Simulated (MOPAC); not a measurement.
**AM1 run of CH7FOSi2 (SMILES C[SiH2]O[SiH2]F)**

Aim: the vertical ionisation energy of CH7FOSi2 at AM1, from 2 runs. 

Program for the calculation: MOPAC 23.2.5.

3 further runs of the same task are left out: 3 that didn't finish.

**1. The structure to begin with**

CH7FOSi2 has 12 atoms, charge 0, and is taken as a singlet. As SMILES, `C[SiH2]O[SiH2]F`. The shape was relaxed beforehand at AM1. This is one conformer, not always the lowest.

Bond lengths: C1–Si2 1.796 Å, Si2–O3 1.726 Å, O3–Si4 1.706 Å, Si4–F5 1.614 Å, C1–H6 1.116 Å, C1–H7 1.116 Å, C1–H8 1.116 Å, Si2–H9 1.456 Å, Si2–H10 1.456 Å, Si4–H11 1.448 Å, Si4–H12 1.448 Å. Some angles: C1–Si2–O3 111.4°, Si2–O3–Si4 166.0°, O3–Si4–F5 104.6°, C1–Si2–H9 110.5°, C1–Si2–H10 110.6°, O3–Si2–H9 108.3°, O3–Si2–H10 107.1°, Si2–C1–H6 111.9°, Si2–C1–H7 111.8°, Si2–C1–H8 112.0°.

**2. The harmonic vibrations at AM1**

ch7fosi2.mop reads:

```
AM1 FORCE THERMO THREADS=1 AUX(PRECISION=6)
CH7FOSi2

C -1.998628 1 0.102807 1 -0.206707 1
Si -0.575426 1 -0.848578 1 -0.749239 1
O 0.845387 1 -0.414023 1 0.128965 1
Si 2.081735 1 0.394628 1 0.981270 1
F 1.692206 1 1.957256 1 0.878657 1
H -2.228675 1 -0.069493 1 0.871403 1
H -1.836215 1 1.200006 1 -0.330491 1
H -2.919188 1 -0.157053 1 -0.781720 1
H -0.324430 1 -0.626318 1 -2.166134 1
H -0.795493 1 -2.271093 1 -0.530196 1
H 2.105482 1 -0.044886 1 2.361165 1
H 3.363009 1 0.132739 1 0.359259 1
```

Launch:

```
$ mopac ch7fosi2.mop
```

ch7fosi2.out:

```text
MOPAC v23.2.5
AM1 CALCULATION RESULTS
[...]
           Empirical Formula: C H7 O Si2 F  =    12 atoms
      MOLECULAR POINT GROUP   :   C1
[...]
 DIPOLE           X         Y         Z       TOTAL
 POINT-CHG.     0.917    -0.514     0.798     1.320
 HYBRID        -0.938     0.180    -0.183     0.973
 SUM           -0.021    -0.334     0.614     0.700
          GRADIENT NORM =   0.10261
[...]
          ZERO POINT ENERGY      48.563 KCAL/MOL
[...]
 FREQUENCY            11.21         C  1 -- Si 2         +24.5% (999.0%)      0.0%
[...]
 FREQUENCY            49.18         C  1 -- Si 2         +23.6% (907.6%)      0.1%
[...]
 FREQUENCY          2257.62         Si 4 -- H 12         +62.1% ( 78.6%)     98.7%
[...]
 FREQUENCY          3060.12         C  1 -- H  7         +64.9% ( 82.9%)     99.1%
[...]
 FREQUENCY          3061.25         C  1 -- H  6         +53.5% ( 75.3%)     98.0%
[...]
 FREQUENCY          3166.10         C  1 -- H  6         +34.2% ( 56.2%)     96.9%
[...]
   TEMP. (K)   PARTITION FUNCTION   H.O.F.    ENTHALPY  HEAT CAPACITY ENTROPY
                                   KCAL/MOL   CAL/MOLE    CAL/K/MOL  CAL/K/MOL
 298.00  VIB.     0.4602D+04                  3688.2305    22.1649    29.1371
         ROT.     0.2575D+06                   888.2803     2.9808    27.7391
         INT.     0.1185D+10                  4576.5108    25.1457    56.8761
         TRA.     0.1119D+28                  1480.4672     4.9680    40.0062
         TOT.                     -189.676    6056.9780    30.1137    96.8824
 200.00  VIB.     0.5399D+03                  1844.2207    15.3988    21.7235
         ROT.     0.1416D+06                   596.1613     2.9808    26.5504
[...]
           FORCE CONSTANT IN CARTESIAN COORDINATES (Millidynes/A)
    ATOM   CHEMICAL       X               Y               Z
   NUMBER   SYMBOL  FORCE CONSTANT  FORCE CONSTANT  FORCE CONSTANT
      1       C        5.454089        7.345887        7.319893
      2      Si        4.477779        6.298172        4.570864
      3       O        1.190724        9.062715        0.482477
      4      Si        7.434039        6.948473        7.102150
      5       F        4.367645        0.947793        4.195684
      6       H        1.265719        1.597519        3.740478
      7       H        1.263242        1.722098        3.614017
      8       H        1.273490        4.679389        0.638561
      9       H        0.597861        0.881308        1.973669
     10       H        0.601852        0.834207        2.021806
[...]
 * JOB ENDED NORMALLY *
[...]
```

Wall time 0.22 s (1 thread of Arm Neoverse N1, shared host).

**3. The doublet cation: a single-point energy at AM1**

job.mop reads:

```
AM1 DISP UHF CHARGE=1 1SCF THREADS=1 AUX(PRECISION=6)
CH7FOSi2, AM1

C     -1.998628 1     0.102807 1    -0.206707 1
Si    -0.575426 1    -0.848578 1    -0.749239 1
O      0.845387 1    -0.414023 1     0.128965 1
Si     2.081735 1     0.394628 1     0.981270 1
F      1.692206 1     1.957256 1     0.878657 1
H     -2.228675 1    -0.069493 1     0.871403 1
H     -1.836215 1     1.200006 1    -0.330491 1
H     -2.919188 1    -0.157053 1    -0.781720 1
H     -0.324430 1    -0.626318 1    -2.166134 1
H     -0.795493 1    -2.271093 1    -0.530196 1
H      2.105482 1    -0.044886 1     2.361165 1
H      3.363009 1     0.132739 1     0.359259 1
```

Launch:

```
$ mopac job.mop
```

job.out, shortened:

```text
MOPAC v23.2.5
AM1 CALCULATION RESULTS
[...]
           Empirical Formula: C H7 O Si2 F  =    12 atoms
      MOLECULAR POINT GROUP   :   C1
[...]
     SCF FIELD WAS ACHIEVED
[...]
                              SUM =         42.84768 KCAL/MOL = FINAL HEAT OF FORMATION
          TOTAL ENERGY            =      -1191.15465 EV
          ELECTRONIC ENERGY       =      -3403.61027 EV
          CORE-CORE REPULSION     =       2212.45563 EV
          COSMO AREA              =        151.17 SQUARE ANGSTROMS
          COSMO VOLUME            =        147.93 CUBIC ANGSTROMS
          IONIZATION POTENTIAL    =         15.595631 EV
          ALPHA SOMO LUMO (EV)    =        -16.313 -5.453
          BETA  SOMO LUMO (EV)    =        -15.596 -9.523
          NO. OF ALPHA ELECTRONS  =         16
          NO. OF BETA  ELECTRONS  =         15
          MOLECULAR WEIGHT        =        110.2351         POINT GROUP:  C1
[...]
                             CARTESIAN COORDINATES
   1    C       -1.998628000     0.102807000    -0.206707000
[...]
              NET ATOMIC CHARGES AND DIPOLE CONTRIBUTIONS
  ATOM NO.   TYPE          CHARGE      No. of ELECS.   s-Pop       p-Pop
    1          C          -0.614196        4.6142     1.27087     3.34332
    2         Si           1.239475        2.7605     0.82450     1.93603
    3          O          -0.624967        6.6250     1.82661     4.79836
    4         Si           1.488804        2.5112     0.78913     1.72207
    5          F          -0.418187        7.4182     1.87927     5.53891
    6          H           0.136816        0.8632     0.86318
    7          H           0.129061        0.8709     0.87094
    8          H           0.153031        0.8470     0.84697
    9          H          -0.060449        1.0604     1.06045
   10          H          -0.142750        1.1428     1.14275
   11          H          -0.133792        1.1338     1.13379
   12          H          -0.152846        1.1528     1.15285
 DIPOLE           X         Y         Z       TOTAL
 POINT-CHG.     0.817    -3.718    -0.965     3.927
 HYBRID        -0.485     0.760     0.216     0.927
 SUM            0.333    -2.958    -0.748     3.069
[...]
                    (S**2)  =    0.785696
[...]
 * JOB ENDED NORMALLY *
[...]
```

It took 0.04 s on 1 thread of Arm Neoverse N1, shared host.

**4. What came out**

Level: AM1.

```
                                          quantity            value
                     run 2, AM1: heat of formation  -189.7 kcal/mol
            run 2, AM1: lowest harmonic wavenumber          11 cm⁻¹
           run 2, AM1: highest harmonic wavenumber        3166 cm⁻¹
                     run 2, AM1: zero-point energy     203.2 kJ/mol
                      doublet cation: total energy     -43.77413 Eh
        doublet cation: HOMO energy (over α and β)        -15.60 eV
        doublet cation: LUMO energy (over α and β)         -9.52 eV
                 doublet cation: heat of formation    42.8 kcal/mol
                              doublet cation: ⟨S²⟩            0.786
vertical ionisation energy (to the doublet cation)        10.083 eV
```

Removing an electron at fixed nuclei costs 10.08 eV (233 kcal/mol). All 30 modes (run 2, AM1) are real, though the softest (11 cm⁻¹) is within numerical noise.
